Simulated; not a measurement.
# SiGeW3: what a guessed cell relaxes into, part 2 of 2

Aim: relax a trial structure of SiGeW3 and see where it ends.

DFT PBE, scalar-relativistic, plane waves, PAW. Earlier steps stand in the parts before.

## 4. Final relaxation

The end of the coarse run is made exact in the group found at a tolerance of 0.06 Å and reduced to its primitive cell.

input.yaml

```yaml
crystal:
  lattice:
    - [4.5290150676, 0.0, 0.0]
    - [0.0, 4.5290150676, 0.0]
    - [0.0, 0.0, 4.457821939]
  atoms:
    - { symbol: Si, position: [0.5, 0.5, 0.0] }
    - { symbol: Ge, position: [0.5, 0.5, 0.5] }
    - { symbol: W, position: [0.5, 0.0, 0.0] }
    - { symbol: W, position: [0.0, 0.5, 0.0] }
    - { symbol: W, position: [0.0, 0.0, 0.5] }
basis:
  ecutwfc: 420
kpoints:
  mp_grid: { grid: [8, 8, 8] }
hamiltonian:
  xc: pbe
scf:
  occupations: { method: gaussian, width: 0.1 }
output:
  forces: true
  stress: true
  eigenvalues: true
relax:
  adjacent_minimum: "off"
  f_tol: 0.01
  max_steps: 80
  cell: { stress_tol: 0.05 }
```

Launch:

```bash
dft run input.yaml --threads 1 --pin off --max-ram 2560MiB --backend cpu --events-out ev --progress --plain --runs-dir out
```

Standard output, shortened:

```text
Warning: RAYON_NUM_THREADS=1 ignored (pool sized by the plan → 1); use --threads N
[...]
Pseudopotentials: kind: paw
Pseudopotential: Si, paw, valence charge 4, recommended cutoff 420 eV (normal), Si.paw
Pseudopotential: Ge, paw, valence charge 14, recommended cutoff 420 eV (normal), Ge.paw
Pseudopotential: W, paw, valence charge 14, recommended cutoff 420 eV (normal), W.paw
Functional definition: PBE
[...]
Crystal: 5 atoms, lattice volume = 91.439 Å³
Basis set: ecut = 420 eV, 1807 PW (Γ), exchange–correlation on 64×64×60 points (8 copies of the dense FFT grid, shifted against one another)
Bands: 36, of which v1, the nominal top of the filled ones, is band 30 counted from 1 (29 counted from 0)
Symmetry: 16 space group operations
Space group: P4/mmm (ITA 123), of the structure as read, at distance tolerance 4.5e-5 Å
k-points: 75 of 512
[...]
  atom   5  W     -0.00000000    -0.00000000     0.00000000
[...]
--- Stress (GPa, compression-positive) ---
        0.002222       0.000000       0.000000
        0.000000       0.002222       0.000000
        0.000000       0.000000      -0.002060
  P = ⅓ Tr σ = 0.0008 GPa (0.008 kbar)
--- Band table (eV; the first three rows and the last of 75) ---
[...]
--- Relaxed structure (4 steps of the walk, 4 accepted, 1 SCFs on fresh bases) ---
  F+E_penalty+E_count = -36076.58290884 eV   max|allowed force component| = 2.043e-29 eV/Å   (the final SCF, on the basis selected at the relaxed cell)
  cell:  # Å, volume = 91.1799 Å³
    - [4.530620389011017, -2.420160572252772e-35, 0.0]
    - [-2.420160572252772e-35, 4.530620389011017, 0.0]
    - [0.0, 0.0, 4.442054899955596]
  atoms:
    - { symbol: Si, position: [0.5, 0.5, 0.0] }
    - { symbol: Ge, position: [0.5, 0.5, 0.5] }
    - { symbol: W, position: [0.5, 2.740821162968955e-37, 0.0] }
    - { symbol: W, position: [8.305518675663505e-37, 0.5, 0.0] }
    - { symbol: W, position: [1.6611037351327009e-37, -7.890242741880329e-38, 0.5] }
```

It took 51 s on 1 thread of Arm Neoverse V2, shared host; peak memory 0.49 GiB.

Step by step:

| step | E - E(step 1) (eV/cell) | largest force component (eV/Å) | pressure (GPa) | volume (Å³) |
| --- | --- | --- | --- | --- |
| 1 | 0.0000 | 0.0000 | -0.35 | 91.44 |
| 2 | -0.0006 | 0.0000 | 0.04 | 91.18 |
| 3 | -0.0007 | 0.0000 | 0.07 | 91.15 |
| 4 | -0.0007 | 0.0000 | 0.00 | 91.18 |
| 5 | -0.0007 | 0.0000 | 0.00 | 91.18 |

Step 1 is the start. Step 5 repeats the geometry before it on a plane-wave basis chosen anew for that cell, so its energy need not be comparable with the rows above.

|  | before | after | change |
| --- | --- | --- | --- |
| a (Å) | 4.529 | 4.531 | 0.0 % |
| b (Å) | 4.529 | 4.531 | 0.0 % |
| c (Å) | 4.458 | 4.442 | -0.4 % |
| volume (Å³/atom) | 18.29 | 18.24 | -0.3 % |
| shortest distance (Å) | 2.229 | 2.221 | -0.4 % |
| space group (0.01 Å) | P4/mmm | P4/mmm | same |

The run keeps the 16 symmetry operations of the start, so it could not have lowered the symmetry.

## 5. Results

The summary covers parts 1 to 2. Changes of volume or cell count from the first structure of part 1.

| quantity | value |
| --- | --- |
| symmetry at the end (tolerance 0.05 Å) | space group P4/mmm (No. 123) |
| conventional cell | a = 4.531 Å, b = 4.531 Å, c = 4.442 Å, α = 90.00°, β = 90.00°, γ = 90.00° |
| volume | 18.24 Å³/atom |
| energy over the elements | +1.74 eV/atom |
| gap on the mesh | none (metal) |

In words: The space group P4/mmm (No. 123) is kept, and the volume per atom shrinks by 11.8 % from the first guess. The formation energy is positive, so the separate elements lie lower. No finished test with a distortion of lower symmetry is shown, so the end may be a saddle point. The runs treat W without spin-orbit coupling.
